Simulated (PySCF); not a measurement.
# Pt³⁺: ionisation energy in aug-cc-pwCVTZ-PP with ECP60

Wanted: the ionisation energy of platinum, up a ladder of methods.

The numbers are computed with PySCF 2.14.0 (unrestricted determinants in a Gaussian basis, no spin-orbit coupling in the energies), except any that are marked as measured or tabulated.

### 1 The system

- Element: platinum (Z = 78)
- Basis: aug-cc-pwCVTZ-PP with ECP60MDF (8s8p7d4f3g, 122 functions)
- Hamiltonian: a scalar-relativistic core potential
- State 1: Pt³⁺: [Xe] 4f14 5d7, high-spin 4F determinant
- Needed too, but not shown: Pt²⁺ [Xe] 4f14 5d8 (3F)
- Methods: UHF, LDA, PBE, PBE0, r2SCAN, revPBE, HSE06, PBEsol, MP2
- Core shells frozen in the correlated runs: valence: 5s2 5p6; valence and next inner shell: nothing (for Pt³⁺)

Outer shells as boxes (Hund's rule):

Pt3+ [Xe] 4f14 5d7
```
[Xe] core
4f [↑↓][↑↓][↑↓][↑↓][↑↓][↑↓][↑↓]
5d [↑↓][↑↓][↑ ][↑ ][↑ ]
```

The runs were made by one driver on top of PySCF. The scripts below give each run's settings (the driver also hands on starting orbitals that pick excited configurations), and the logs come from the driver's own runs. The driver starts from symmetry-adapted Hartree-Fock orbitals, holds the occupation by maximum overlap and uses a logarithmic radial grid for functionals, so a plain start would take other cycles.

The integrals over 122 functions and the set-up took 2.2 s of CPU time.

### 2 Pt³⁺, method by method

Level: UHF.

input.py

```python
from pyscf import gto, scf, dft, mp, cc
import basis_set_exchange as bse
txt = bse.get_basis("aug-cc-pwCVTZ-PP", elements=["Pt"], fmt="nwchem", header=False)
cut = txt.index("\nECP")
mol = gto.M(atom="Pt 0 0 0", charge=3, spin=3, symmetry="D2h",
            basis=gto.basis.parse(txt[:cut]),
            ecp={"Pt": gto.basis.parse_ecp(txt[cut:])})
mf = scf.UHF(mol)
mf.irrep_nelec = {'Ag': (3, 2), 'B1g': (1, 1), 'B2g': (1, 0), 'B3g': (1, 0), 'B1u': (1, 1), 'B2u': (1, 1), 'B3u': (1, 1)}
mf.kernel()
```

Standard output:

```text
damping factor = 0
level_shift factor = 0
DIIS = <class 'pyscf.scf.diis.CDIIS'>
diis_start_cycle = 1
diis_space = 10
diis_damp = 0
SCF conv_tol = 1e-09
SCF conv_tol_grad = None
number electrons alpha = 9  beta = 6
cycle= 1 E= -116.54857301971  delta_E= -0.00849  |g|= 0.0377  |ddm|= 0.04
cycle= 2 E= -116.548905043945  delta_E= -0.000332  |g|= 0.00822  |ddm|= 0.00871
cycle= 3 E= -116.548923582674  delta_E= -1.85e-05  |g|= 0.000671  |ddm|= 0.00316
cycle= 4 E= -116.548923840806  delta_E= -2.58e-07  |g|= 0.000186  |ddm|= 0.000587
cycle= 5 E= -116.548923858257  delta_E= -1.75e-08  |g|= 2.42e-05  |ddm|= 0.000161
cycle= 6 E= -116.548923858528  delta_E= -2.72e-10  |g|= 2.09e-06  |ddm|= 1.83e-05
converged SCF energy = -116.548923858528  <S^2> = 3.7543935  2S+1 = 4.0021961
```

It used 3.4 s of CPU time after the integrals (shared host).

The occupied shells:

```csv
shell,electrons,mean orbital energy (eV),spread (eV),rms radius (bohr)
5s α,1,-157.10,0,1.03
5s β,1,-152.18,0,1.03
5p α,3,-107.43,0,1.18
5p β,3,-100.66,0,1.18
5d α,5,-46.503,1.232,1.59
5d β,2,-43.832,0,1.59
```

⟨S²⟩ = 3.754, ⟨L²⟩ = 12.05.

Energies and moments cover only the electrons outside the core potential. Spin-orbit coupling, absent here, splits the open shell strongly.

Level: LDA.

Changes to input.py:

```diff
@@ -7,3 +7,3 @@
             ecp={"Pt": gto.basis.parse_ecp(txt[cut:])})
-mf = scf.UHF(mol)
+mf = dft.UKS(mol, xc="LDA,VWN")
 mf.irrep_nelec = {'Ag': (3, 2), 'B1g': (1, 1), 'B2g': (1, 0), 'B3g': (1, 0), 'B1u': (1, 1), 'B2u': (1, 1), 'B3u': (1, 1)}
```

Standard output:

```text
damping factor = 0
level_shift factor = 0
DIIS = <class 'pyscf.scf.diis.CDIIS'>
diis_start_cycle = 1
diis_space = 10
diis_damp = 0
SCF conv_tol = 1e-09
SCF conv_tol_grad = None
number electrons alpha = 9  beta = 6
XC functionals = LDA,VWN
    P. A. M. Dirac.,  Math. Proc. Cambridge Philos. Soc. 26, 376 (1930)
    F. Bloch.,  Z. Phys. 57, 545 (1929)
    S. H. Vosko, L. Wilk, and M. Nusair.,  Can. J. Phys. 58, 1200 (1980)
cycle= 1 E= -116.952522248625  delta_E= -0.00858  |g|= 0.0513  |ddm|= 0.145
cycle= 2 E= -116.95290456462  delta_E= -0.000382  |g|= 0.038  |ddm|= 0.0382
cycle= 3 E= -116.953253291884  delta_E= -0.000349  |g|= 0.000836  |ddm|= 0.0145
cycle= 4 E= -116.953253513263  delta_E= -2.21e-07  |g|= 2.68e-05  |ddm|= 0.000544
cycle= 5 E= -116.95325351348  delta_E= -2.17e-10  |g|= 3.41e-07  |ddm|= 2.22e-05
converged SCF energy = -116.95325351348  <S^2> = 3.7505539  2S+1 = 4.000277
```

CPU time 1.3 s on a shared host, the integrals not counted.

Level: PBE.

Changes to input.py:

```diff
@@ -7,3 +7,3 @@
             ecp={"Pt": gto.basis.parse_ecp(txt[cut:])})
-mf = dft.UKS(mol, xc="LDA,VWN")
+mf = dft.UKS(mol, xc="PBE")
 mf.irrep_nelec = {'Ag': (3, 2), 'B1g': (1, 1), 'B2g': (1, 0), 'B3g': (1, 0), 'B1u': (1, 1), 'B2u': (1, 1), 'B3u': (1, 1)}
```

Standard output:

```text
damping factor = 0
level_shift factor = 0
DIIS = <class 'pyscf.scf.diis.CDIIS'>
diis_start_cycle = 1
diis_space = 10
diis_damp = 0
SCF conv_tol = 1e-09
SCF conv_tol_grad = None
number electrons alpha = 9  beta = 6
XC functionals = PBE
    J. P. Perdew, K. Burke, and M. Ernzerhof.,  Phys. Rev. Lett. 77, 3865 (1996)
    J. P. Perdew, K. Burke, and M. Ernzerhof.,  Phys. Rev. Lett. 78, 1396 (1997)
    J. P. Perdew, K. Burke, and M. Ernzerhof.,  Phys. Rev. Lett. 77, 3865 (1996)
    J. P. Perdew, K. Burke, and M. Ernzerhof.,  Phys. Rev. Lett. 78, 1396 (1997)
cycle= 1 E= -117.223874272456  delta_E= -0.00812  |g|= 0.0129  |ddm|= 0.132
cycle= 2 E= -117.223913612894  delta_E= -3.93e-05  |g|= 0.00903  |ddm|= 0.014
cycle= 3 E= -117.223934397942  delta_E= -2.08e-05  |g|= 0.00033  |ddm|= 0.00388
cycle= 4 E= -117.223934416503  delta_E= -1.86e-08  |g|= 5.56e-05  |ddm|= 0.000278
cycle= 5 E= -117.223934417458  delta_E= -9.55e-10  |g|= 7.77e-07  |ddm|= 3.46e-05
converged SCF energy = -117.223934417458  <S^2> = 3.7510421  2S+1 = 4.000521
```

CPU time 2.5 s on a shared host, the integrals not counted.

Level: PBE0.

Changes to input.py:

```diff
@@ -7,3 +7,3 @@
             ecp={"Pt": gto.basis.parse_ecp(txt[cut:])})
-mf = dft.UKS(mol, xc="PBE")
+mf = dft.UKS(mol, xc="PBE0")
 mf.irrep_nelec = {'Ag': (3, 2), 'B1g': (1, 1), 'B2g': (1, 0), 'B3g': (1, 0), 'B1u': (1, 1), 'B2u': (1, 1), 'B3u': (1, 1)}
```

Standard output:

```text
damping factor = 0
level_shift factor = 0
DIIS = <class 'pyscf.scf.diis.CDIIS'>
diis_start_cycle = 1
diis_space = 10
diis_damp = 0
SCF conv_tol = 1e-09
SCF conv_tol_grad = None
number electrons alpha = 9  beta = 6
XC functionals = PBE0
    C. Adamo and V. Barone.,  J. Chem. Phys. 110, 6158 (1999)
    M. Ernzerhof and G. E. Scuseria.,  J. Chem. Phys. 110, 5029 (1999)
cycle= 1 E= -117.207212033664  delta_E= -0.00569  |g|= 0.0121  |ddm|= 0.0948
cycle= 2 E= -117.207247707468  delta_E= -3.57e-05  |g|= 0.0024  |ddm|= 0.00617
cycle= 3 E= -117.20724884743  delta_E= -1.14e-06  |g|= 0.00115  |ddm|= 0.00142
cycle= 4 E= -117.207249155243  delta_E= -3.08e-07  |g|= 3e-05  |ddm|= 0.000478
cycle= 5 E= -117.207249155665  delta_E= -4.21e-10  |g|= 2e-06  |ddm|= 2.51e-05
converged SCF energy = -117.207249155665  <S^2> = 3.751556  2S+1 = 4.0007779
```

It used 3.5 s of CPU time after the integrals (shared host).

Level: r2SCAN.

Changes to input.py:

```diff
@@ -7,3 +7,3 @@
             ecp={"Pt": gto.basis.parse_ecp(txt[cut:])})
-mf = dft.UKS(mol, xc="PBE0")
+mf = dft.UKS(mol, xc="R2SCAN")
 mf.irrep_nelec = {'Ag': (3, 2), 'B1g': (1, 1), 'B2g': (1, 0), 'B3g': (1, 0), 'B1u': (1, 1), 'B2u': (1, 1), 'B3u': (1, 1)}
```

Standard output:

```text
damping factor = 0
level_shift factor = 0
DIIS = <class 'pyscf.scf.diis.CDIIS'>
diis_start_cycle = 1
diis_space = 10
diis_damp = 0
SCF conv_tol = 1e-09
SCF conv_tol_grad = None
number electrons alpha = 9  beta = 6
XC functionals = R2SCAN
    J. W. Furness, A. D. Kaplan, J. Ning, J. P. Perdew, and J. Sun.,  J. Phys. Chem. Lett. 11, 8208-8215 (2020)
    J. W. Furness, A. D. Kaplan, J. Ning, J. P. Perdew, and J. Sun.,  J. Phys. Chem. Lett. 11, 9248-9248 (2020)
    J. W. Furness, A. D. Kaplan, J. Ning, J. P. Perdew, and J. Sun.,  J. Phys. Chem. Lett. 11, 8208-8215 (2020)
    J. W. Furness, A. D. Kaplan, J. Ning, J. P. Perdew, and J. Sun.,  J. Phys. Chem. Lett. 11, 9248-9248 (2020)
cycle= 1 E= -117.255611140842  delta_E= -0.00637  |g|= 0.0112  |ddm|= 0.0863
cycle= 2 E= -117.255638890345  delta_E= -2.77e-05  |g|= 0.0032  |ddm|= 0.00534
cycle= 3 E= -117.255640904083  delta_E= -2.01e-06  |g|= 0.00125  |ddm|= 0.00175
cycle= 4 E= -117.255641265987  delta_E= -3.62e-07  |g|= 2.01e-05  |ddm|= 0.000486
cycle= 5 E= -117.255641266111  delta_E= -1.24e-10  |g|= 1.76e-06  |ddm|= 1.33e-05
converged SCF energy = -117.255641266111  <S^2> = 3.7525488  2S+1 = 4.0012742
```

It used 4.1 s of CPU time after the integrals (shared host).

Level: revPBE.

Changes to input.py:

```diff
@@ -7,3 +7,3 @@
             ecp={"Pt": gto.basis.parse_ecp(txt[cut:])})
-mf = dft.UKS(mol, xc="R2SCAN")
+mf = dft.UKS(mol, xc="PBE_R,PBE")
 mf.irrep_nelec = {'Ag': (3, 2), 'B1g': (1, 1), 'B2g': (1, 0), 'B3g': (1, 0), 'B1u': (1, 1), 'B2u': (1, 1), 'B3u': (1, 1)}
```

Standard output:

```text
damping factor = 0
level_shift factor = 0
DIIS = <class 'pyscf.scf.diis.CDIIS'>
diis_start_cycle = 1
diis_space = 10
diis_damp = 0
SCF conv_tol = 1e-09
SCF conv_tol_grad = None
number electrons alpha = 9  beta = 6
XC functionals = PBE_R,PBE
    Y. Zhang and W. Yang.,  Phys. Rev. Lett. 80, 890 (1998)
    J. P. Perdew, K. Burke, and M. Ernzerhof.,  Phys. Rev. Lett. 77, 3865 (1996)
    J. P. Perdew, K. Burke, and M. Ernzerhof.,  Phys. Rev. Lett. 78, 1396 (1997)
cycle= 1 E= -117.283869054171  delta_E= -0.00812  |g|= 0.00832  |ddm|= 0.141
cycle= 2 E= -117.283889323897  delta_E= -2.03e-05  |g|= 0.00339  |ddm|= 0.0106
cycle= 3 E= -117.283892097403  delta_E= -2.77e-06  |g|= 0.00133  |ddm|= 0.00213
cycle= 4 E= -117.283892503767  delta_E= -4.06e-07  |g|= 5.09e-05  |ddm|= 0.000542
cycle= 5 E= -117.283892504616  delta_E= -8.49e-10  |g|= 1.09e-06  |ddm|= 3.59e-05
converged SCF energy = -117.283892504616  <S^2> = 3.7511949  2S+1 = 4.0005974
```

It used 2 s of CPU time after the integrals (shared host).

Level: HSE06.

Changes to input.py:

```diff
@@ -7,3 +7,3 @@
             ecp={"Pt": gto.basis.parse_ecp(txt[cut:])})
-mf = dft.UKS(mol, xc="PBE_R,PBE")
+mf = dft.UKS(mol, xc="HSE06")
 mf.irrep_nelec = {'Ag': (3, 2), 'B1g': (1, 1), 'B2g': (1, 0), 'B3g': (1, 0), 'B1u': (1, 1), 'B2u': (1, 1), 'B3u': (1, 1)}
```

Standard output:

```text
damping factor = 0
level_shift factor = 0
DIIS = <class 'pyscf.scf.diis.CDIIS'>
diis_start_cycle = 1
diis_space = 10
diis_damp = 0
SCF conv_tol = 1e-09
SCF conv_tol_grad = None
number electrons alpha = 9  beta = 6
XC functionals = HSE06
    J. Heyd, G. E. Scuseria, and M. Ernzerhof.,  J. Chem. Phys. 118, 8207 (2003)
    J. Heyd, G. E. Scuseria, and M. Ernzerhof.,  J. Chem. Phys. 124, 219906 (2006)
    A. V. Krukau, O. A. Vydrov, A. F. Izmaylov, and G. E. Scuseria.,  J. Chem. Phys. 125, 224106 (2006)
cycle= 1 E= -117.20407833787  delta_E= -0.00574  |g|= 0.0116  |ddm|= 0.0901
cycle= 2 E= -117.204109970786  delta_E= -3.16e-05  |g|= 0.00296  |ddm|= 0.00647
cycle= 3 E= -117.204111683055  delta_E= -1.71e-06  |g|= 0.00133  |ddm|= 0.0017
cycle= 4 E= -117.204112101634  delta_E= -4.19e-07  |g|= 2.19e-05  |ddm|= 0.000549
cycle= 5 E= -117.204112101854  delta_E= -2.2e-10  |g|= 2.16e-06  |ddm|= 1.88e-05
converged SCF energy = -117.204112101854  <S^2> = 3.7515426  2S+1 = 4.0007712
```

It used 6.6 s of CPU time after the integrals (shared host).

Level: PBEsol.

Changes to input.py:

```diff
@@ -7,3 +7,3 @@
             ecp={"Pt": gto.basis.parse_ecp(txt[cut:])})
-mf = dft.UKS(mol, xc="HSE06")
+mf = dft.UKS(mol, xc="PBEsol")
 mf.irrep_nelec = {'Ag': (3, 2), 'B1g': (1, 1), 'B2g': (1, 0), 'B3g': (1, 0), 'B1u': (1, 1), 'B2u': (1, 1), 'B3u': (1, 1)}
```

Standard output:

```text
damping factor = 0
level_shift factor = 0
DIIS = <class 'pyscf.scf.diis.CDIIS'>
diis_start_cycle = 1
diis_space = 10
diis_damp = 0
SCF conv_tol = 1e-09
SCF conv_tol_grad = None
number electrons alpha = 9  beta = 6
XC functionals = PBEsol
    J. P. Perdew, A. Ruzsinszky, G. I. Csonka, O. A. Vydrov, G. E. Scuseria, L. A. Constantin, X. Zhou, and K. Burke.,  Phys. Rev. Lett. 100, 136406 (2008)
    J. P. Perdew, A. Ruzsinszky, G. I. Csonka, O. A. Vydrov, G. E. Scuseria, L. A. Constantin, X. Zhou, and K. Burke.,  Phys. Rev. Lett. 100, 136406 (2008)
cycle= 1 E= -117.058103328021  delta_E= -0.00801  |g|= 0.0281  |ddm|= 0.139
cycle= 2 E= -117.058233883919  delta_E= -0.000131  |g|= 0.0205  |ddm|= 0.0231
cycle= 3 E= -117.058335844852  delta_E= -0.000102  |g|= 0.000482  |ddm|= 0.00809
cycle= 4 E= -117.058335921706  delta_E= -7.69e-08  |g|= 5.05e-05  |ddm|= 0.000375
cycle= 5 E= -117.058335922492  delta_E= -7.86e-10  |g|= 8.28e-07  |ddm|= 3.43e-05
converged SCF energy = -117.058335922492  <S^2> = 3.7508798  2S+1 = 4.0004399
```

It used 2.3 s of CPU time after the integrals (shared host).

Level: MP2 (valence).

Changes to input.py:

```diff
@@ -7,4 +7,5 @@
             ecp={"Pt": gto.basis.parse_ecp(txt[cut:])})
-mf = dft.UKS(mol, xc="PBEsol")
+mf = scf.UHF(mol)
 mf.irrep_nelec = {'Ag': (3, 2), 'B1g': (1, 1), 'B2g': (1, 0), 'B3g': (1, 0), 'B1u': (1, 1), 'B2u': (1, 1), 'B3u': (1, 1)}
 mf.kernel()
+mp.UMP2(mf, frozen=4).kernel()
```

This step left no log, only its results.

It used 1.4 s of CPU time after the integrals (shared host).

With 7 electrons correlated, the MP2 correlation energy is -0.15413 hartree (-0.06215 same spin, -0.09199 opposite spin); the SCS form gives -0.13110. Largest pairs of shells: 5d-5d -0.1541.

### 3 Pt³⁺, continued

Level: MP2 (valence and next inner shell).

input.py: that of step 2 with these lines changed.

```diff
@@ -10,2 +10,2 @@
 mf.kernel()
-mp.UMP2(mf, frozen=4).kernel()
+mp.UMP2(mf, frozen=0).kernel()
```

The driver printed no log here.

It used 2 s of CPU time after the integrals (shared host).

With 15 electrons correlated, the MP2 correlation energy is -0.46675 hartree (-0.13738 same spin, -0.32936 opposite spin); the SCS form gives -0.44103. Largest pairs of shells: 5p-5d -0.1764, 5d-5d -0.1541, 5p-5p -0.0671, 5s-5p -0.0352, 5s-5d -0.0282.

Radial density 4πr²ρ of Pt³⁺ at UHF, valence electrons only:

```csv
r (bohr),density,spin density
0.150,0.000120,0.000
0.253,0.00461,0.001
0.425,0.398,0.025
0.715,8.94,0.705
1.20,13.5,2.645
2.02,2.81,0.968
3.40,0.103,0.035
5.72,0.000122,0.000
```

### 4 The energy differences

Ionisation energy: Pt²⁺ [Xe] 4f14 5d8 (3F) → Pt³⁺ [Xe] 4f14 5d7 (4F).

```csv
method,value (eV),less the reference (eV)
UHF,29.093,+0.093
LDA,31.427,+2.427
PBE,31.102,+2.102
PBE0,30.915,+1.915
r2SCAN,30.846,+1.846
revPBE,31.015,+2.015
HSE06,30.918,+1.918
PBEsol,31.102,+2.102
MP2 (valence),30.722,+1.722
SCS-MP2 (valence),30.763,+1.763
MP2 (valence and next inner shell),30.741,+1.741
SCS-MP2 (valence and next inner shell),30.651,+1.651
```

Reference: 29 ± 1.6 eV (theoretical estimate listed by NIST; NIST Atomic Spectra Database, ionization energies). The reference lies between the lowest fine-structure levels, while these numbers refer to the centres of the terms. Errors of the correlated levels include the incompleteness of this basis and the frozen core.

The differences also use runs on Pt²⁺ [Xe] 4f14 5d8 (3F), which are not shown here.

### 5 Outcome

```
               quantity                                                                         value
ionisation energy, Pt²⁺  UHF 29.093, MP2 (valence and next inner shell) 30.741 eV; reference 29 ± 1.6
```

The methods span 2.334 eV, from UHF (29.093) to LDA (31.427). The reference is uncertain or not like for like (spin-orbit coupling or other relativistic terms), so no ranking of close methods is drawn. The basis is finite, and no extrapolation was made.
